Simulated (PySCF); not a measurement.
# C₂HBrF₂: NMR shieldings, spin-spin couplings, relativistic core levels, part 2 of 2

PySCF 2.14.0. Atoms count from 0. The steps go on from the part before.

## (8) NMR shieldings: PBE0/pcJ-1 Br:dyall-v2z, spin-free

Job settings and geometry (Å):

```
{"job": {"kind": "hnmr", "xc": "PBE0", "basis": {"default": "pcJ-1", "Br": "dyall-v2z"}, "rel": "sf"}, "charge": 0, "multiplicity": 1}
F     -0.104797     1.384109     1.022129
C     -0.484252     0.420498     0.231032
F     -1.777743     0.450394     0.035629
C      0.315388    -0.488510    -0.318960
Br     2.154857    -0.511085    -0.024365
H     -0.099149    -1.257023    -0.969434
```

With the program's defaults for keys left out, this is: PBE0/pcJ-1 Br:dyall-v2z GIAO NMR shielding, spin-free X2C, Gaussian nuclei, gas phase.

Log:

```text
spin-free SCF
coarse grid: 30768 points
cycle   1  E = -2882.3351991175  dE =  7.205e-01  |g| = 6.536e-01  |ddm| = 2.366e+00
cycle   2  E = -2882.2682042304  dE =  6.699e-02  |g| = 9.013e-01  |ddm| = 8.248e-01
cycle   3  E = -2882.4002104954  dE = -1.320e-01  |g| = 6.473e-02  |ddm| = 5.123e-01
cycle   4  E = -2882.4007446548  dE = -5.342e-04  |g| = 3.618e-02  |ddm| = 6.683e-02
cycle   5  E = -2882.4009423074  dE = -1.977e-04  |g| = 1.217e-02  |ddm| = 3.186e-02
cycle   6  E = -2882.4009710580  dE = -2.875e-05  |g| = 2.982e-03  |ddm| = 9.058e-03
cycle   7  E = -2882.4009724737  dE = -1.416e-06  |g| = 4.701e-04  |ddm| = 2.085e-03
final grid: 64072 points
cycle   8  E = -2882.4011415353  dE = -5.655e-08  |g| = 7.978e-04  |ddm| = 9.630e-04
cycle   9  E = -2882.4011414865  dE =  4.879e-08  |g| = 8.042e-04  |ddm| = 1.054e-03
cycle  10  E = -2882.4011415750  dE = -8.852e-08  |g| = 2.032e-04  |ddm| = 7.138e-04
cycle  11  E = -2882.4011415810  dE = -5.989e-09  |g| = 1.039e-04  |ddm| = 1.816e-04
cycle  12  E = -2882.4011415829  dE = -1.943e-09  |g| = 9.667e-06  |ddm| = 7.398e-05
converged SCF energy = -2882.4011415829
check of the scalar solution
cycle   1  E = -2882.4011415829  dE = -2.882e+03  |FDS-SDF| = 9.667e-06
cycle   2  E = -2882.4011415829  dE =  6.821e-12  |FDS-SDF| = 1.159e-05
converged, E = -2882.4011415829

Field gradients (au) and densities at the nuclei (bohr^-3)
atom        Vxx        Vyy        Vzz        centre      nuclear mean
  0 F     -1.2519    -1.5779     2.8298        449.578        449.559
  1 C     -0.2001    -0.2118     0.4119        125.827        125.825
  2 F     -1.3251    -1.5359     2.8610        449.572        449.552
  3 C     -0.1404    -0.1621     0.3025        125.790        125.788
  4 Br    -4.2475    -4.6608     8.9083      40813.950      40754.197
  5 H     -0.1285    -0.1717     0.3002          0.462          0.462
without picture change
  4 Br                           9.2127                     66241.392

Core orbital energies (eV)
atom   shell        mean    spread
  4 Br 1s       -13365.340   0.000
  4 Br 2s        -1754.520   0.000
  4 Br 3s         -247.506   0.000
  4 Br 4s          -22.958   0.000
  4 Br 2p        -1546.277   0.115
  4 Br 3p         -181.126   0.394
  4 Br 3d          -71.216   0.437

Shielding tensors (ppm)
atom      isotropic    diamagn.    paramagn.     s11        s22        s33       span
  0 F       257.00      472.49     -215.50     197.31     281.36     292.32      95.01
  1 C        15.96      247.64     -231.68     -82.19      50.41      79.66     161.84
  2 F       255.58      472.73     -217.15     194.29     259.59     312.86     118.57
  3 C       101.78      254.32     -152.54      51.72     112.40     141.21      89.49
  4 Br     2322.04     3134.95     -812.91    1911.74    2162.77    2891.59     979.85
  5 H        26.50       28.51       -2.01      20.72      26.34      32.43      11.71
```

It took 16 s on 1 thread of Intel Xeon 6975P-C, shared host; peak memory 0.99 GiB.

## (9) Spin-spin couplings: PBE0/pcJ-1 Br:dyall-v2z, spin-free

Job settings and geometry (Å):

```
{"job": {"kind": "hj", "xc": "PBE0", "basis": {"default": "pcJ-1", "Br": "dyall-v2z"}, "rel": "sf", "atoms": [4]}, "charge": 0, "multiplicity": 1}
F     -0.104797     1.384109     1.022129
C     -0.484252     0.420498     0.231032
F     -1.777743     0.450394     0.035629
C      0.315388    -0.488510    -0.318960
Br     2.154857    -0.511085    -0.024365
H     -0.099149    -1.257023    -0.969434
```

Method: PBE0/pcJ-1 Br:dyall-v2z indirect spin-spin coupling, X2C without spin-orbit coupling, Gaussian nuclei, gas phase.

Log:

```text
spin-free SCF
coarse grid: 30768 points
cycle   1  E = -2882.3351991175  dE =  7.205e-01  |g| = 6.536e-01  |ddm| = 2.366e+00
cycle   2  E = -2882.2682042304  dE =  6.699e-02  |g| = 9.013e-01  |ddm| = 8.248e-01
cycle   3  E = -2882.4002104954  dE = -1.320e-01  |g| = 6.473e-02  |ddm| = 5.123e-01
cycle   4  E = -2882.4007446548  dE = -5.342e-04  |g| = 3.618e-02  |ddm| = 6.683e-02
cycle   5  E = -2882.4009423074  dE = -1.977e-04  |g| = 1.217e-02  |ddm| = 3.186e-02
cycle   6  E = -2882.4009710580  dE = -2.875e-05  |g| = 2.982e-03  |ddm| = 9.058e-03
cycle   7  E = -2882.4009724737  dE = -1.416e-06  |g| = 4.701e-04  |ddm| = 2.085e-03
final grid: 64072 points
cycle   8  E = -2882.4011415353  dE = -5.655e-08  |g| = 7.978e-04  |ddm| = 9.630e-04
cycle   9  E = -2882.4011414865  dE =  4.879e-08  |g| = 8.042e-04  |ddm| = 1.054e-03
cycle  10  E = -2882.4011415750  dE = -8.852e-08  |g| = 2.032e-04  |ddm| = 7.138e-04
cycle  11  E = -2882.4011415810  dE = -5.989e-09  |g| = 1.039e-04  |ddm| = 1.816e-04
cycle  12  E = -2882.4011415829  dE = -1.943e-09  |g| = 9.667e-06  |ddm| = 7.398e-05
converged SCF energy = -2882.4011415829
two-component SCF
cycle   1  E = -2882.4011415829  dE = -2.882e+03  |FDS-SDF| = 9.667e-06
cycle   2  E = -2882.4011415829  dE = -2.274e-12  |FDS-SDF| = 1.159e-05
converged, E = -2882.4011415829

Indirect spin-spin couplings
  i        j     bonds      J/Hz   K/1e19 T2/J   anisotropy/Hz
  4  79Br   0  19F    3       23.16        8.15       125.3
  4  79Br   1  13C    2        2.02        2.65       -90.1
  4  79Br   2  19F    3     -146.95      -51.70      -391.6
  4  79Br   3  13C    1     -203.89     -268.45       218.2
  4  79Br   5   1H    2       31.77       10.52        38.3
```

Run time: 30 s. Hardware: 1 thread of Intel Xeon 6975P-C, shared host; peak memory 0.79 GiB.

## (10) Relativistic core levels: PBE0/pcJ-1 Br:dyall-v2z, spin-free

Job settings and geometry (Å):

```
{"job": {"kind": "hxps", "xc": "PBE0", "basis": {"default": "pcJ-1", "Br": "dyall-v2z"}, "rel": "sf", "holes": [[4, "3d"]]}, "charge": 0, "multiplicity": 1}
F     -0.104797     1.384109     1.022129
C     -0.484252     0.420498     0.231032
F     -1.777743     0.450394     0.035629
C      0.315388    -0.488510    -0.318960
Br     2.154857    -0.511085    -0.024365
H     -0.099149    -1.257023    -0.969434
```

With the program's defaults for keys left out, this is: PBE0/pcJ-1 Br:dyall-v2z core ionisation, delta-SCF with one localised hole, spin-free X2C, Gaussian nuclei, gas phase.

Log:

```text
spin-free SCF
coarse grid: 30768 points
cycle   1  E = -2882.3351991175  dE =  7.205e-01  |g| = 6.536e-01  |ddm| = 2.366e+00
cycle   2  E = -2882.2682042304  dE =  6.699e-02  |g| = 9.013e-01  |ddm| = 8.248e-01
cycle   3  E = -2882.4002104954  dE = -1.320e-01  |g| = 6.473e-02  |ddm| = 5.123e-01
cycle   4  E = -2882.4007446548  dE = -5.342e-04  |g| = 3.618e-02  |ddm| = 6.683e-02
cycle   5  E = -2882.4009423074  dE = -1.977e-04  |g| = 1.217e-02  |ddm| = 3.186e-02
cycle   6  E = -2882.4009710580  dE = -2.875e-05  |g| = 2.982e-03  |ddm| = 9.058e-03
cycle   7  E = -2882.4009724737  dE = -1.416e-06  |g| = 4.701e-04  |ddm| = 2.085e-03
final grid: 64072 points
cycle   8  E = -2882.4011415353  dE = -5.655e-08  |g| = 7.978e-04  |ddm| = 9.630e-04
cycle   9  E = -2882.4011414865  dE =  4.879e-08  |g| = 8.042e-04  |ddm| = 1.054e-03
cycle  10  E = -2882.4011415750  dE = -8.852e-08  |g| = 2.032e-04  |ddm| = 7.138e-04
cycle  11  E = -2882.4011415810  dE = -5.989e-09  |g| = 1.039e-04  |ddm| = 1.816e-04
cycle  12  E = -2882.4011415829  dE = -1.943e-09  |g| = 9.667e-06  |ddm| = 7.398e-05
converged SCF energy = -2882.4011415829
two-component SCF
cycle   1  E = -2882.4011415829  dE = -2.882e+03  |FDS-SDF| = 9.667e-06
cycle   2  E = -2882.4011415829  dE = -2.274e-12  |FDS-SDF| = 1.159e-05
converged, E = -2882.4011415829

Field gradients (au) and densities at the nuclei (bohr^-3)
atom        Vxx        Vyy        Vzz        centre      nuclear mean
  0 F     -1.2519    -1.5779     2.8298        449.578        449.559
  1 C     -0.2001    -0.2118     0.4119        125.827        125.825
  2 F     -1.3251    -1.5359     2.8610        449.572        449.552
  3 C     -0.1404    -0.1621     0.3025        125.790        125.788
  4 Br    -4.2475    -4.6608     8.9083      40813.950      40754.197
  5 H     -0.1285    -0.1717     0.3002          0.462          0.462
without picture change
  4 Br                           9.2127                     66241.392

Core orbital energies (eV)
atom   shell        mean    spread
  4 Br 1s       -13365.340   0.000
  4 Br 2s        -1754.520   0.000
  4 Br 3s         -247.506   0.000
  4 Br 4s          -22.958   0.000
  4 Br 2p1/2     -1546.353   0.000
  4 Br 2p3/2     -1546.239   0.002
  4 Br 3p1/2      -181.387   0.000
  4 Br 3p3/2      -180.996   0.004
  4 Br 3d3/2       -71.379   0.116
  4 Br 3d5/2       -71.106   0.318

hole in 3d5/2 of atom 4
cycle   1  E = -2879.2176122543  dE = -2.879e+03  |FDS-SDF| = 2.208e+00
cycle   2  E = -2879.3376711242  dE = -1.201e-01  |FDS-SDF| = 2.172e+00
cycle   3  E = -2879.5719496150  dE = -2.343e-01  |FDS-SDF| = 1.323e-01
cycle   4  E = -2879.5735797914  dE = -1.630e-03  |FDS-SDF| = 5.392e-02
cycle   5  E = -2879.5739867490  dE = -4.070e-04  |FDS-SDF| = 1.520e-02
cycle   6  E = -2879.5740203557  dE = -3.361e-05  |FDS-SDF| = 3.827e-03
cycle   7  E = -2879.5740233751  dE = -3.019e-06  |FDS-SDF| = 8.349e-04
cycle   8  E = -2879.5740236139  dE = -2.388e-07  |FDS-SDF| = 3.700e-04
cycle   9  E = -2879.5740236558  dE = -4.190e-08  |FDS-SDF| = 1.740e-04
converged, E = -2879.5740236558

Core binding energies (eV)
atom   line    delta-SCF   -orbital   splitting
  4 Br 3d         76.827      71.22         -
```

It took 21 s on 1 thread of Intel Xeon 6975P-C, shared host; peak memory 0.93 GiB.

## (11) Relativistic core levels: PBE0/pcJ-1 Br:dyall-v2z, non-relativistic

Job settings and geometry (Å):

```
{"job": {"kind": "hxps", "xc": "PBE0", "basis": {"default": "pcJ-1", "Br": "dyall-v2z"}, "rel": "nr", "holes": [[4, "3d"]]}, "charge": 0, "multiplicity": 1}
F     -0.104797     1.384109     1.022129
C     -0.484252     0.420498     0.231032
F     -1.777743     0.450394     0.035629
C      0.315388    -0.488510    -0.318960
Br     2.154857    -0.511085    -0.024365
H     -0.099149    -1.257023    -0.969434
```

Level: PBE0/pcJ-1 Br:dyall-v2z core ionisation, delta-SCF with one localised hole, non-relativistic, Gaussian nuclei, gas phase.

Log:

```text
non-relativistic SCF
coarse grid: 30768 points
cycle   1  E = -2849.9596850542  dE = -2.059e+01  |g| = 2.290e+00  |ddm| = 2.440e+00
cycle   2  E = -2849.9091783085  dE =  5.051e-02  |g| = 1.218e+00  |ddm| = 7.861e-01
cycle   3  E = -2849.9898130325  dE = -8.063e-02  |g| = 6.248e-01  |ddm| = 7.511e-01
cycle   4  E = -2850.0461552100  dE = -5.634e-02  |g| = 1.413e-01  |ddm| = 3.643e-01
cycle   5  E = -2850.0489064289  dE = -2.751e-03  |g| = 2.571e-02  |ddm| = 8.506e-02
cycle   6  E = -2850.0489937115  dE = -8.728e-05  |g| = 1.313e-02  |ddm| = 2.474e-02
cycle   7  E = -2850.0490273190  dE = -3.361e-05  |g| = 1.352e-03  |ddm| = 9.432e-03
cycle   8  E = -2850.0490276113  dE = -2.923e-07  |g| = 4.101e-04  |ddm| = 1.696e-03
final grid: 64072 points
cycle   9  E = -2850.0490452715  dE =  1.285e-08  |g| = 5.320e-04  |ddm| = 1.120e-03
cycle  10  E = -2850.0490452288  dE =  4.269e-08  |g| = 7.161e-04  |ddm| = 1.274e-03
cycle  11  E = -2850.0490453363  dE = -1.076e-07  |g| = 7.887e-05  |ddm| = 6.843e-04
cycle  12  E = -2850.0490453372  dE = -8.740e-10  |g| = 1.586e-05  |ddm| = 5.722e-05
converged SCF energy = -2850.0490453372
two-component SCF
cycle   1  E = -2850.0490453372  dE = -2.850e+03  |FDS-SDF| = 1.586e-05
cycle   2  E = -2850.0490453372  dE =  4.866e-11  |FDS-SDF| = 2.159e-05
converged, E = -2850.0490453372

Field gradients (au) and densities at the nuclei (bohr^-3)
atom        Vxx        Vyy        Vzz        centre      nuclear mean
  0 F     -1.2465    -1.5757     2.8222        444.826        444.800
  1 C     -0.2011    -0.2105     0.4115        125.254        125.251
  2 F     -1.3192    -1.5341     2.8534        444.819        444.793
  3 C     -0.1403    -0.1618     0.3021        125.215        125.213
  4 Br    -3.9729    -4.3646     8.3374      29275.593      29251.766
  5 H     -0.1284    -0.1718     0.3002          0.462          0.462

Core orbital energies (eV)
atom   shell        mean    spread
  4 Br 1s       -13148.819   0.000
  4 Br 2s        -1704.312   0.000
  4 Br 3s         -239.135   0.000
  4 Br 4s          -22.333   0.000
  4 Br 2p1/2     -1534.846   0.000
  4 Br 2p3/2     -1534.733   0.002
  4 Br 3p1/2      -179.626   0.000
  4 Br 3p3/2      -179.238   0.004
  4 Br 3d3/2       -73.050   0.112
  4 Br 3d5/2       -72.784   0.311

hole in 3d5/2 of atom 4
cycle   1  E = -2846.8020500836  dE = -2.847e+03  |FDS-SDF| = 2.211e+00
cycle   2  E = -2846.9258212656  dE = -1.238e-01  |FDS-SDF| = 2.149e+00
cycle   3  E = -2847.1564401777  dE = -2.306e-01  |FDS-SDF| = 1.294e-01
cycle   4  E = -2847.1579778132  dE = -1.538e-03  |FDS-SDF| = 5.475e-02
cycle   5  E = -2847.1584035319  dE = -4.257e-04  |FDS-SDF| = 1.490e-02
cycle   6  E = -2847.1584360032  dE = -3.247e-05  |FDS-SDF| = 3.867e-03
cycle   7  E = -2847.1584390804  dE = -3.077e-06  |FDS-SDF| = 8.286e-04
cycle   8  E = -2847.1584393088  dE = -2.284e-07  |FDS-SDF| = 3.748e-04
cycle   9  E = -2847.1584393500  dE = -4.126e-08  |FDS-SDF| = 1.664e-04
converged, E = -2847.1584393500

Core binding energies (eV)
atom   line    delta-SCF   -orbital   splitting
  4 Br 3d         78.557      72.89         -
```

Run time: 20 s. Hardware: 1 thread of Intel Xeon 6975P-C, shared host; peak memory 0.83 GiB.

## (12) Shieldings side by side

| run | Br4 | C3 | F2 | F0 | C1 | H5 | time |
| --- | --- | --- | --- | --- | --- | --- | --- |
| step 3, PBE0/pcJ-1 Br:dyall-v2z, spin–orbit | 2637.1 | 119.2 | 260.7 | 261.7 | 18.8 | 26.5 | 50 s |
| step 6, PBE0/pcJ-1 Br:dyall-v2z, non-relativistic | 2323.7 | 103.6 | 255.4 | 257.1 | 16.0 | 26.6 | 16 s |
| step 8, PBE0/pcJ-1 Br:dyall-v2z, spin-free | 2322.0 | 101.8 | 255.6 | 257.0 | 16.0 | 26.5 | 16 s |

## (13) Outcome

The summary covers parts 1 to 2.

| quantity | value |
| --- | --- |
| point group | Cs |
| rotational constants (main isotopes) | 10.80, 1.45, 1.28 GHz |
| energy from spin-orbit coupling (step 3, PBE0/pcJ-1 Br:dyall-v2z, spin–orbit) | -0.0781 Eh |
| shieldings (step 3, PBE0/pcJ-1 Br:dyall-v2z, spin–orbit) | F0 261.7, C1 18.8, F2 260.7, C3 119.2, Br4 2637.1, H5 26.5 ppm |
| surface potential, least and greatest | -0.37 V and 1.46 V |
| energy from spin-orbit coupling (step 4, PBE0/pcJ-1 Br:dyall-v2z, spin–orbit) | -0.0781 Eh |
| largest reduced coupling (step 4, PBE0/pcJ-1 Br:dyall-v2z, spin–orbit) | Br4–C3: J = -184.6 Hz, K = -243·10¹⁹ T²/J |
| Br4 3d5/2 binding energy (step 5, PBE0/pcJ-1 Br:dyall-v2z, spin–orbit) | 76.7 eV, 3d3/2 77.7 eV |
| energy from spin-orbit coupling (step 5, PBE0/pcJ-1 Br:dyall-v2z, spin–orbit) | -0.0781 Eh |
| shieldings (step 6, PBE0/pcJ-1 Br:dyall-v2z, non-relativistic) | F0 257.1, C1 16.0, F2 255.4, C3 103.6, Br4 2323.7, H5 26.6 ppm |
| largest reduced coupling (step 7, PBE0/pcJ-1 Br:dyall-v2z, non-relativistic) | Br4–C3: J = -170.5 Hz, K = -224·10¹⁹ T²/J |
| shieldings (step 8, PBE0/pcJ-1 Br:dyall-v2z, spin-free) | F0 257.0, C1 16.0, F2 255.6, C3 101.8, Br4 2322.0, H5 26.5 ppm |
| largest reduced coupling (step 9, PBE0/pcJ-1 Br:dyall-v2z, spin-free) | Br4–C3: J = -203.9 Hz, K = -268·10¹⁹ T²/J |
| Br4 3d binding energy (step 10, PBE0/pcJ-1 Br:dyall-v2z, spin-free) | 76.8 eV |
| Br4 3d binding energy (step 11, PBE0/pcJ-1 Br:dyall-v2z, non-relativistic) | 78.6 eV |

What this shows: Over 7 steps the energy fell by 0.019 eV; of the close pairs, C1–F2 changed most, 1.325 to 1.309 Å. No frequency check was run at this level, so the end point may be a saddle. In step 3, Br4 has the widest tensor, 811 ppm. Br4 moves most between the runs, by 315 ppm; the labels say what changes from run to run.
